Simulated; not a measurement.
**C9H27ClSi4: relaxing the atoms**

Aim: for C9H27ClSi4, one run (relaxing the atoms).

Computed with an electronic-structure code (Hartree-Fock, Gaussian basis def2-SVP, unless a step's input says otherwise).

## Step 1: The structure to begin with

Bond lengths (14 of 40 bonds, heavy atoms first): C1–Si2 1.867 Å, Si2–C3 1.867 Å, Si2–C4 1.866 Å, Si2–Si5 2.240 Å, Si5–Cl6 2.092 Å, Si5–Si7 2.240 Å, Si7–C8 1.867 Å, Si7–C9 1.867 Å, Si7–C10 1.866 Å, Si5–Si11 2.240 Å, Si11–C12 1.866 Å, Si11–C13 1.867 Å, Si11–C14 1.867 Å, C1–H15 1.109 Å. Angles (14 of 78 angles, heavy atoms first): C1–Si2–C3 109.3°, C1–Si2–C4 108.2°, C1–Si2–Si5 109.5°, C3–Si2–C4 109.2°, C3–Si2–Si5 110.6°, C4–Si2–Si5 110.0°, Si2–Si5–Cl6 108.4°, Si2–Si5–Si7 110.6°, Si2–Si5–Si11 110.6°, Cl6–Si5–Si7 108.4°, Cl6–Si5–Si11 108.4°, Si7–Si5–Si11 110.5°, Si5–Si7–C8 109.5°, Si5–Si7–C9 110.6°.

Coordinates:

```xyz
41

C     2.8288    1.4911   -1.4893
Si    2.0684    0.1104   -0.4885
C     2.4858    0.3516    1.3149
C     2.7956   -1.5047   -1.0752
Si   -0.1510    0.1051   -0.7890
Cl   -0.5412    0.3764   -2.8268
Si   -1.1017    1.7884    0.3418
C    -2.8170    2.0978   -0.3277
C    -1.2122    1.3780    2.1595
C    -0.1005    3.3481    0.1254
Si   -1.0251   -1.8582   -0.1584
C    -2.8801   -1.7147   -0.0167
C    -0.3237   -2.3904    1.4876
C    -0.6362   -3.1547   -1.4446
H     3.9310    1.4690   -1.3678
H     2.5732    1.3544   -2.5600
H     2.4418    2.4684   -1.1402
H     1.9866   -0.4296    1.9221
H     2.1432    1.3521    1.6461
H     3.5841    0.2781    1.4503
H     2.4786   -1.6939   -2.1213
H     2.4465   -2.3300   -0.4234
H     3.9023   -1.4474   -1.0292
H    -2.7535    2.3321   -1.4100
H    -3.2717    2.9554    0.2090
H    -3.4474    1.1990   -0.1817
H    -1.8858    0.5103    2.3053
H    -1.6177    2.2519    2.7090
H    -0.2042    1.1329    2.5496
H     0.8862    3.2295    0.6156
H    -0.6392    4.1980    0.5919
H     0.0405    3.5491   -0.9564
H    -3.3118   -2.7167    0.1828
H    -3.1392   -1.0340    0.8185
H    -3.2932   -1.3168   -0.9661
H     0.7647   -2.5733    1.3873
H    -0.4971   -1.5973    2.2421
H    -0.8228   -3.3254    1.8142
H    -1.0440   -2.8350   -2.4253
H     0.4602   -3.2880   -1.5273
H    -1.1010   -4.1171   -1.1483
```

## Step 2: Relaxing the atoms: C9H27ClSi4

File input.yaml:

```yaml
relax:
  f_tol: 0.001
  max_steps: 200
crystal:
  periodic: [false, false, false]
  atoms:
    - { symbol: C, position_ang: [2.8288, 1.4911, -1.4893] }
    - { symbol: Si, position_ang: [2.0684, 0.1104, -0.4885] }
    - { symbol: C, position_ang: [2.4858, 0.3516, 1.3149] }
    - { symbol: C, position_ang: [2.7956, -1.5047, -1.0752] }
    - { symbol: Si, position_ang: [-0.151, 0.1051, -0.789] }
    - { symbol: Cl, position_ang: [-0.5412, 0.3764, -2.8268] }
    - { symbol: Si, position_ang: [-1.1017, 1.7884, 0.3418] }
    - { symbol: C, position_ang: [-2.817, 2.0978, -0.3277] }
    - { symbol: C, position_ang: [-1.2122, 1.378, 2.1595] }
    - { symbol: C, position_ang: [-0.1005, 3.3481, 0.1254] }
    - { symbol: Si, position_ang: [-1.0251, -1.8582, -0.1584] }
    - { symbol: C, position_ang: [-2.8801, -1.7147, -0.0167] }
    - { symbol: C, position_ang: [-0.3237, -2.3904, 1.4876] }
    - { symbol: C, position_ang: [-0.6362, -3.1547, -1.4446] }
    - { symbol: H, position_ang: [3.931, 1.469, -1.3678] }
    - { symbol: H, position_ang: [2.5732, 1.3544, -2.56] }
    - { symbol: H, position_ang: [2.4418, 2.4684, -1.1402] }
    - { symbol: H, position_ang: [1.9866, -0.4296, 1.9221] }
    - { symbol: H, position_ang: [2.1432, 1.3521, 1.6461] }
    - { symbol: H, position_ang: [3.5841, 0.2781, 1.4503] }
    - { symbol: H, position_ang: [2.4786, -1.6939, -2.1213] }
    - { symbol: H, position_ang: [2.4465, -2.33, -0.4234] }
    - { symbol: H, position_ang: [3.9023, -1.4474, -1.0292] }
    - { symbol: H, position_ang: [-2.7535, 2.3321, -1.41] }
    - { symbol: H, position_ang: [-3.2717, 2.9554, 0.209] }
    - { symbol: H, position_ang: [-3.4474, 1.199, -0.1817] }
    - { symbol: H, position_ang: [-1.8858, 0.5103, 2.3053] }
    - { symbol: H, position_ang: [-1.6177, 2.2519, 2.709] }
    - { symbol: H, position_ang: [-0.2042, 1.1329, 2.5496] }
    - { symbol: H, position_ang: [0.8862, 3.2295, 0.6156] }
    - { symbol: H, position_ang: [-0.6392, 4.198, 0.5919] }
    - { symbol: H, position_ang: [0.0405, 3.5491, -0.9564] }
    - { symbol: H, position_ang: [-3.3118, -2.7167, 0.1828] }
    - { symbol: H, position_ang: [-3.1392, -1.034, 0.8185] }
    - { symbol: H, position_ang: [-3.2932, -1.3168, -0.9661] }
    - { symbol: H, position_ang: [0.7647, -2.5733, 1.3873] }
    - { symbol: H, position_ang: [-0.4971, -1.5973, 2.2421] }
    - { symbol: H, position_ang: [-0.8228, -3.3254, 1.8142] }
    - { symbol: H, position_ang: [-1.044, -2.835, -2.4253] }
    - { symbol: H, position_ang: [0.4602, -3.288, -1.5273] }
    - { symbol: H, position_ang: [-1.101, -4.1171, -1.1483] }
basis:
  gaussian: { orbitals: def2-SVP }
hamiltonian:
  xc: hf
```

Run with:

```sh
$ dft run input.yaml --threads 12 --pin off --max-ram 16384MiB --backend cpu --events-out ev --progress --plain --runs-dir out
```

The log of the run:

```text
Warning: RAYON_NUM_THREADS=12 ignored (pool sized by the plan → 12); use --threads N
The last accepted step is kept in <dir> (removed where the run ends without a failure and the disk answers)
Engine: dft, aarch64-unknown-linux-gnu
Functional definition: HF
  exchange = exact_x
  correlation = 0
3814 factors; integrals over basis functions are off by at most 4.2e-4 eV
mean field evaluation 1: about -53627.1802 eV, gradient 5.7e1 eV
mean field evaluation 2: about -53627.3095 eV, gradient 5.7e1 eV
mean field evaluation 4: about -53637.0831 eV, gradient 5.4e0 eV
mean field evaluation 8: about -53637.2051 eV, gradient 2.5e-1 eV
mean field -53637.20542036 eV, -1971.1309425946 hartree, gradient 2.8e-5 eV, S^2 0.000000; 0 other end points of the search recorded, 0 dependent functions left out
the calculation of the forces begins
reference -53637.20542036 eV, -1971.1309425946 hartree; 77, 77 occupied and 274, 274 virtual orbitals, 3814 factors
relax step   1: F+E_penalty+E_count = -53637.20542036 eV  Δ(F+E_penalty+E_count) = +0.000e0 eV  max|allowed force component| = 1.501e0 eV/Å  Δτ_max = 0.0000 Å  (35 SCF iters, accepted)
these checks for a lower state are left out or cut short: starts, cluster_reference, orbital_swaps, neighbouring_geometries, increment
3814 factors; integrals over basis functions are off by at most 4.3e-4 eV
mean field evaluation 16: about -53638.0598 eV, gradient 5.4e-1 eV
mean field -53638.06051766 eV, -1971.1623668409 hartree, gradient 2.8e-5 eV, S^2 0.000000; 0 other end points of the search recorded, 0 dependent functions left out
the calculation of the forces begins
reference -53638.06051766 eV, -1971.1623668409 hartree; 77, 77 occupied and 274, 274 virtual orbitals, 3814 factors
relax step   2: F+E_penalty+E_count = -53638.06051766 eV  Δ(F+E_penalty+E_count) = -8.551e-1 eV  max|allowed force component| = 3.823e-1 eV/Å  Δτ_max = 0.1944 Å  (32 SCF iters, accepted)
these checks for a lower state are left out or cut short: starts, cluster_reference, orbital_swaps, neighbouring_geometries, increment
3814 factors; integrals over basis functions are off by at most 4.4e-4 eV
mean field -53638.09267234 eV, -1971.1635485035 hartree, gradient 2.0e-5 eV, S^2 0.000000; 0 other end points of the search recorded, 0 dependent functions left out
the calculation of the forces begins
reference -53638.09267234 eV, -1971.1635485035 hartree; 77, 77 occupied and 274, 274 virtual orbitals, 3814 factors
relax step   3: F+E_penalty+E_count = -53638.09267234 eV  Δ(F+E_penalty+E_count) = -3.215e-2 eV  max|allowed force component| = 2.995e-1 eV/Å  Δτ_max = 0.1327 Å  (31 SCF iters, accepted)
[... from here on, the SCF cycles and remarks between the steps are left out ...]
relax step   4: F+E_penalty+E_count = -53638.11247455 eV  Δ(F+E_penalty+E_count) = -1.980e-2 eV  max|allowed force component| = 1.139e-1 eV/Å  Δτ_max = 0.0488 Å  (32 SCF iters, accepted)
relax step   5: F+E_penalty+E_count = -53638.11657423 eV  Δ(F+E_penalty+E_count) = -4.100e-3 eV  max|allowed force component| = 7.458e-2 eV/Å  Δτ_max = 0.0310 Å  (31 SCF iters, accepted)
relax step   6: F+E_penalty+E_count = -53638.12147402 eV  Δ(F+E_penalty+E_count) = -4.900e-3 eV  max|allowed force component| = 6.220e-2 eV/Å  Δτ_max = 0.0750 Å  (32 SCF iters, accepted)
relax step   7: F+E_penalty+E_count = -53638.12365943 eV  Δ(F+E_penalty+E_count) = -2.185e-3 eV  max|allowed force component| = 4.910e-2 eV/Å  Δτ_max = 0.0473 Å  (32 SCF iters, accepted)
relax step   8: F+E_penalty+E_count = -53638.12464512 eV  Δ(F+E_penalty+E_count) = -9.857e-4 eV  max|allowed force component| = 2.138e-2 eV/Å  Δτ_max = 0.0308 Å  (32 SCF iters, accepted)
relax step   9: F+E_penalty+E_count = -53638.12491816 eV  Δ(F+E_penalty+E_count) = -2.730e-4 eV  max|allowed force component| = 1.983e-2 eV/Å  Δτ_max = 0.0188 Å  (32 SCF iters, accepted)
relax step  10: F+E_penalty+E_count = -53638.12518682 eV  Δ(F+E_penalty+E_count) = -2.687e-4 eV  max|allowed force component| = 1.547e-2 eV/Å  Δτ_max = 0.0147 Å  (33 SCF iters, accepted)
relax step  11: F+E_penalty+E_count = -53638.12521418 eV  Δ(F+E_penalty+E_count) = -2.736e-5 eV  max|allowed force component| = 3.125e-2 eV/Å  Δτ_max = 0.0263 Å  (32 SCF iters, accepted)
relax step  12: F+E_penalty+E_count = -53638.12517191 eV  Δ(F+E_penalty+E_count) = +4.226e-5 eV  max|allowed force component| = 2.160e-2 eV/Å  Δτ_max = 0.0264 Å  (33 SCF iters, rejected (line search))
relax step  13: F+E_penalty+E_count = -53638.12544207 eV  Δ(F+E_penalty+E_count) = -2.279e-4 eV  max|allowed force component| = 3.391e-3 eV/Å  Δτ_max = 0.0078 Å  (25 SCF iters, accepted)
relax step  14: F+E_penalty+E_count = -53638.12544818 eV  Δ(F+E_penalty+E_count) = -6.108e-6 eV  max|allowed force component| = 1.463e-3 eV/Å  Δτ_max = 0.0012 Å  (21 SCF iters, accepted)
these checks for a lower state are left out or cut short: starts, cluster_reference, orbital_swaps, neighbouring_geometries, increment
3814 factors; integrals over basis functions are off by at most 4.4e-4 eV
mean field -53638.12544870 eV, -1971.1647530126 hartree, gradient 2.2e-5 eV, S^2 0.000000; 0 other end points of the search recorded, 0 dependent functions left out
the calculation of the forces begins
reference -53638.12544870 eV, -1971.1647530126 hartree; 77, 77 occupied and 274, 274 virtual orbitals, 3814 factors
relax step  15: F+E_penalty+E_count = -53638.12544870 eV  Δ(F+E_penalty+E_count) = -5.289e-7 eV  max|allowed force component| = 9.309e-4 eV/Å  Δτ_max = 0.0004 Å  (21 SCF iters, accepted)
3814 factors; integrals over basis functions are off by at most 4.4e-4 eV
mean field -53638.12544870 eV, -1971.1647530126 hartree, gradient 2.2e-5 eV, S^2 0.000000; 1 other end points of the search recorded, 0 dependent functions left out
the calculation of the forces begins
reference -53638.12544870 eV, -1971.1647530126 hartree; 77, 77 occupied and 274, 274 virtual orbitals, 3814 factors
Total energy: -53638.12544870 eV, -1971.1647530126 hartree
Atom 0 at     2.933923     1.553204    -1.503108 Å, force    -0.000316    -0.000115     0.000254 eV/Å
Atom 1 at     2.267199     0.101562    -0.488111 Å, force     0.000355    -0.000139    -0.000107 eV/Å
Atom 2 at     2.820242     0.273780     1.318985 Å, force     0.000178     0.000011    -0.000640 eV/Å
Atom 3 at     2.971660    -1.505782    -1.202289 Å, force    -0.000757     0.000304     0.000492 eV/Å
Atom 4 at    -0.119202     0.082911    -0.622686 Å, force     0.000001     0.000008    -0.000019 eV/Å
Atom 5 at    -0.520886     0.362300    -2.720894 Å, force    -0.000054     0.000038    -0.000284 eV/Å
Atom 6 at    -1.182844     1.952975     0.418896 Å, force    -0.000066     0.000382     0.000044 eV/Å
Atom 7 at    -2.920846     2.158059    -0.301724 Å, force     0.000284    -0.000285     0.000116 eV/Å
Atom 8 at    -1.292803     1.683490     2.294102 Å, force    -0.000192     0.000364    -0.000521 eV/Å
Atom 9 at    -0.198729     3.535298     0.075904 Å, force     0.000154    -0.000931     0.000151 eV/Å
Atom 10 at    -1.121159    -2.028935    -0.123128 Å, force    -0.000306    -0.000246     0.000012 eV/Å
Atom 11 at    -3.008710    -1.865517    -0.105303 Å, force     0.000774     0.000510     0.000225 eV/Å
Atom 12 at    -0.534736    -2.647737     1.572248 Å, force    -0.000319    -0.000145    -0.000566 eV/Å
Atom 13 at    -0.638515    -3.276240    -1.462265 Å, force     0.000145     0.000326     0.000222 eV/Å
Atom 14 at     4.027380     1.528935    -1.524764 Å, force    -0.000041     0.000113    -0.000152 eV/Å
Atom 15 at     2.574222     1.501920    -2.532723 Å, force     0.000129     0.000027     0.000370 eV/Å
Atom 16 at     2.629613     2.516858    -1.090381 Å, force     0.000138    -0.000253    -0.000178 eV/Å
Atom 17 at     2.443861    -0.543146     1.939678 Å, force     0.000033     0.000220    -0.000041 eV/Å
Atom 18 at     2.477343     1.213420     1.759153 Å, force    -0.000017    -0.000212     0.000133 eV/Å
Atom 19 at     3.912175     0.260301     1.382821 Å, force    -0.000142    -0.000005     0.000145 eV/Å
Atom 20 at     2.620111    -1.670238    -2.223414 Å, force     0.000081     0.000009     0.000039 eV/Å
Atom 21 at     2.692386    -2.376358    -0.604504 Å, force     0.000197     0.000007    -0.000320 eV/Å
Atom 22 at     4.064227    -1.458763    -1.228328 Å, force     0.000249    -0.000015     0.000087 eV/Å
Atom 23 at    -2.879426     2.253366    -1.388610 Å, force    -0.000022    -0.000038     0.000390 eV/Å
Atom 24 at    -3.392681     3.059744     0.099577 Å, force    -0.000106    -0.000033    -0.000159 eV/Å
Atom 25 at    -3.566191     1.310098    -0.064936 Å, force     0.000133     0.000294    -0.000103 eV/Å
Atom 26 at    -1.895349     0.806155     2.542036 Å, force     0.000215     0.000041     0.000122 eV/Å
Atom 27 at    -1.759763     2.548823     2.773393 Å, force     0.000092    -0.000163     0.000080 eV/Å
Atom 28 at    -0.306277     1.549761     2.744851 Å, force    -0.000215    -0.000063    -0.000031 eV/Å
Atom 29 at     0.787834     3.513458     0.544370 Å, force    -0.000145     0.000269    -0.000220 eV/Å
Atom 30 at    -0.733576     4.403956     0.470825 Å, force    -0.000085     0.000177     0.000177 eV/Å
Atom 31 at    -0.060047     3.687937    -0.996848 Å, force    -0.000038     0.000048     0.000067 eV/Å
Atom 32 at    -3.470094    -2.848203     0.029036 Å, force    -0.000090    -0.000215     0.000125 eV/Å
Atom 33 at    -3.356364    -1.223243     0.707018 Å, force    -0.000206    -0.000168    -0.000267 eV/Å
Atom 34 at    -3.376782    -1.449631    -1.045989 Å, force    -0.000014    -0.000077     0.000045 eV/Å
Atom 35 at     0.546560    -2.804532     1.593771 Å, force    -0.000112     0.000112     0.000194 eV/Å
Atom 36 at    -0.786785    -1.946153     2.371337 Å, force     0.000147    -0.000133    -0.000109 eV/Å
Atom 37 at    -1.010095    -3.603654     1.810637 Å, force     0.000115     0.000123     0.000114 eV/Å
Atom 38 at    -0.914856    -2.906678    -2.451799 Å, force     0.000107    -0.000137     0.000352 eV/Å
Atom 39 at     0.434327    -3.477615    -1.468310 Å, force    -0.000335     0.000004    -0.000053 eV/Å
Atom 40 at    -1.156150    -4.225985    -1.298724 Å, force     0.000050    -0.000014    -0.000186 eV/Å
Dipole moment:     0.095847    -0.066666     0.500661 e Å
```

Run time: 4.2 min. Hardware: 12 threads of Arm Neoverse N1, shared host; peak memory 2.8 GiB.

Step by step:

| step | energy from step 1 (eV) | largest force component (eV/Å) |
| --- | --- | --- |
| 1 | 0.0000 | 1.5015 |
| 2 | -0.8551 | 0.3823 |
| 3 | -0.8873 | 0.2995 |
| 4 | -0.9071 | 0.1139 |
| 5 | -0.9112 | 0.0746 |
| 6 | -0.9161 | 0.0622 |
| 7 | -0.9182 | 0.0491 |
| 8 | -0.9192 | 0.0214 |
| 9 | -0.9195 | 0.0198 |
| 10 | -0.9198 | 0.0155 |
| 11 | -0.9198 | 0.0312 |
| 12 | -0.9198 | 0.0216 |
| 13 | -0.9200 | 0.0034 |
| 14 | -0.9200 | 0.0015 |
| 15 | -0.9200 | 0.0009 |

Step 1 is the start. Step 12 was tried and not accepted.

Before: Bond lengths (14 of 40 bonds, heavy atoms first): C1–Si2 1.867 Å, Si2–C3 1.867 Å, Si2–C4 1.866 Å, Si2–Si5 2.240 Å, Si5–Cl6 2.092 Å, Si5–Si7 2.240 Å, Si7–C8 1.867 Å, Si7–C9 1.867 Å, Si7–C10 1.866 Å, Si5–Si11 2.240 Å, Si11–C12 1.866 Å, Si11–C13 1.867 Å, Si11–C14 1.867 Å, C1–H15 1.109 Å. Angles (14 of 78 angles, heavy atoms first): C1–Si2–C3 109.3°, C1–Si2–C4 108.2°, C1–Si2–Si5 109.5°, C3–Si2–C4 109.2°, C3–Si2–Si5 110.6°, C4–Si2–Si5 110.0°, Si2–Si5–Cl6 108.4°, Si2–Si5–Si7 110.6°, Si2–Si5–Si11 110.6°, Cl6–Si5–Si7 108.4°, Cl6–Si5–Si11 108.4°, Si7–Si5–Si11 110.5°, Si5–Si7–C8 109.5°, Si5–Si7–C9 110.6°.

After: Bond lengths (14 of 40 bonds, heavy atoms first): C1–Si2 1.893 Å, Si2–C3 1.898 Å, Si2–C4 1.895 Å, Si2–Si5 2.390 Å, Si5–Cl6 2.155 Å, Si5–Si7 2.390 Å, Si7–C8 1.893 Å, Si7–C9 1.898 Å, Si7–C10 1.895 Å, Si5–Si11 2.390 Å, Si11–C12 1.895 Å, Si11–C13 1.898 Å, Si11–C14 1.893 Å, C1–H15 1.094 Å. Angles (14 of 78 angles, heavy atoms first): C1–Si2–C3 109.8°, C1–Si2–C4 108.5°, C1–Si2–Si5 109.1°, C3–Si2–C4 109.1°, C3–Si2–Si5 110.2°, C4–Si2–Si5 110.1°, Si2–Si5–Cl6 103.9°, Si2–Si5–Si7 114.4°, Si2–Si5–Si11 114.4°, Cl6–Si5–Si7 103.9°, Cl6–Si5–Si11 103.9°, Si7–Si5–Si11 114.4°, Si5–Si7–C8 109.1°, Si5–Si7–C9 110.2°.

## Step 3: The runs side by side

```
step  energy (eV)  charge  2S+1 typed  ⟨S²⟩  dipole (D)     time
   2   -53638.125       0           1  0.00        2.47  4.2 min
```

The values hold for the settings typed; their convergence was not tested in this session.
